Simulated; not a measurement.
# SiO2: the cost of one run

Program: an electronic-structure code early development. Level of theory: run time, dielectric response, PBE, PAW. These are calculated values, not measurements.

## (1) The starting structure

The structure is trigonal, space group P3_221 (No. 154). Conventional cell: a = 4.916 Å, b = 4.916 Å, c = 5.405 Å, α = 90.00°, β = 90.00°, γ = 120.00°. Si (site symmetry 2) has 4 O at 1.60 to 1.61 Å as nearest neighbours. O (site symmetry 1) is surrounded by 2 Si at 1.60 to 1.61 Å.

Coordinates:

```xyz
9
Lattice="4.9160 0.0000 0.0000 -2.4580 4.2574 0.0000 0.0000 0.0000 5.4050" Properties=species:S:1:pos:R:3 pbc="T T T"
Si    2.3090    0.0000    0.0000
Si   -1.1545    1.9997    3.6033
Si    1.3035    2.2577    1.8017
O     1.3767    1.1363    0.6437
O     3.2436    0.6241    4.2471
O     2.7537    2.4970    2.4454
O     0.2957    1.7604    2.9596
O    -1.0813    3.1211    4.7613
O     0.7856    3.6332    1.1579
```

## (2) The calculation

The input, input.yaml:

```yaml
crystal:
  lattice:
    - [4.916000000000, 0.000000000000, 0.000000000000]
    - [-2.458000000000, 4.257380885004, 0.000000000000]
    - [0.000000000000, 0.000000000000, 5.405000000000]
  atoms:
    - { symbol: Si, position: [0.46970000000000, 0.00000000000000, 0.00000000000000] }
    - { symbol: Si, position: [0.00000000000000, 0.46970000000000, 0.66666666666667] }
    - { symbol: Si, position: [0.53030000000000, 0.53030000000000, 0.33333333333333] }
    - { symbol: O, position: [0.41350000000000, 0.26690000000000, 0.11910000000000] }
    - { symbol: O, position: [0.73310000000000, 0.14660000000000, 0.78576666666667] }
    - { symbol: O, position: [0.85340000000000, 0.58650000000000, 0.45243333333333] }
    - { symbol: O, position: [0.26690000000000, 0.41350000000000, 0.54756666666667] }
    - { symbol: O, position: [0.14660000000000, 0.73310000000000, 0.88090000000000] }
    - { symbol: O, position: [0.58650000000000, 0.85340000000000, 0.21423333333333] }
kpoints:
  mp_grid:
    grid: [4, 4, 3]
    shift: [0, 0, 0]
hamiltonian:
  xc: pbe
  dispersion: none
  pseudopotentials:
    kind: paw
magnetization:
  spin_polarized: false
scf:
  occupations:
    method: fixed
dielectric:
  method: response
```

Started as:

```console
$ dft run input --backend cuda --devices 0, --threads 11 --events-out ev
```

Q: Estimate wall time and peak memory on 1 × NVIDIA GB300 with 11 threads of Arm Neoverse V2 (Grace), host not shared.

About 17 s, with a peak of 2.3 GiB on the host and 0.94 GiB on a GPU.
